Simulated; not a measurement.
Consider the interaction energy of a dimer with the counterpoise correction of CH4BF, SMILES BCF (unnamed code's Python interface).

Script `ch4bf.py`:
```python
"""Interaction energy of two CH4BF molecules, with the counterpoise correction."""

from dataclasses import dataclass

import dft as az


@dataclass(frozen=True)
class RunConfig:
    basis: str = "def2-SVP"
    xc: str = "r2scan"


cfg = RunConfig()

FIRST = [
    ("B", (-0.7017, 0.0983, -0.5046)),
    ("C", (0.5424, -0.0447, 0.3784)),
    ("F", (0.5606, -1.331, 0.8568)),
    ("H", (-1.4265, -0.7449, -0.6792)),
    ("H", (-0.9664, 1.178, -1.046)),
    ("H", (0.5148, 0.6899, 1.2248)),
    ("H", (1.4765, 0.1544, -0.2305)),
]
SECOND = [
    ("B", (-1.9346, 1.07, -3.9721)),
    ("C", (-1.8973, 2.5036, -3.4324)),
    ("F", (-0.6104, 2.9607, -3.5699)),
    ("H", (-1.0268, 0.5505, -4.3879)),
    ("H", (-2.9836, 0.416, -3.9443)),
    ("H", (-2.212, 2.531, -2.3568)),
    ("H", (-2.6059, 3.1604, -4.0236)),
]

def energy(atoms, ghosts=()):
    molecule = az.Crystal.molecule()
    for symbol, xyz in atoms:
        molecule = molecule.atom(symbol, xyz)
    calc = (
        molecule.calculation()
        .basis(gaussian=cfg.basis)  # the orbital basis, by name
        .functional(cfg.xc)
    )
    deck = calc.input()
    if ghosts:
        deck = deck.set(az.key.basis.gaussian.ghost_atoms, [{"symbol": s, "position_ang": list(xyz)} for s, xyz in ghosts])
    return az.Session.from_dict(deck).plan().execute().report["free_energy_ev"]

# ghost atoms carry the functions of the partner
both = energy(FIRST + SECOND)
alone = energy(FIRST) + energy(SECOND)
ghosted = energy(FIRST, SECOND) + energy(SECOND, FIRST)
print(f"dimer {both:.6f} eV")
print(f"interaction, uncorrected   {(both - alone):8.3f} eV")
print(f"interaction, counterpoise  {(both - ghosted):8.3f} eV")
print(f"basis-set superposition    {(alone - ghosted):8.3f} eV")
```

How large is the interaction at this pose, and how much of it is basis-set superposition?

Uncorrected it is -0.026 eV, with the counterpoise correction -0.007 eV; the difference, 0.019 eV, is the superposition error.

The run itself:

Running `python ch4bf.py` prints:
```text
dimer -8976.293804 eV
interaction, uncorrected     -0.026 eV
interaction, counterpoise    -0.007 eV
basis-set superposition       0.018 eV
```

Total energies depend on the basis set; only differences at equal settings carry meaning. The dimer is a generated trial pose of unrelaxed monomers, not a minimum, so the figure is no binding energy, and the basis set is small. This level lacks the dispersion part of the attraction (electrostatics and induction are there), which can decide the sign where the interaction is weak. Run time: 20 s on 1 thread of Arm Neoverse V1, on a shared host, peak memory 0.23 GiB.
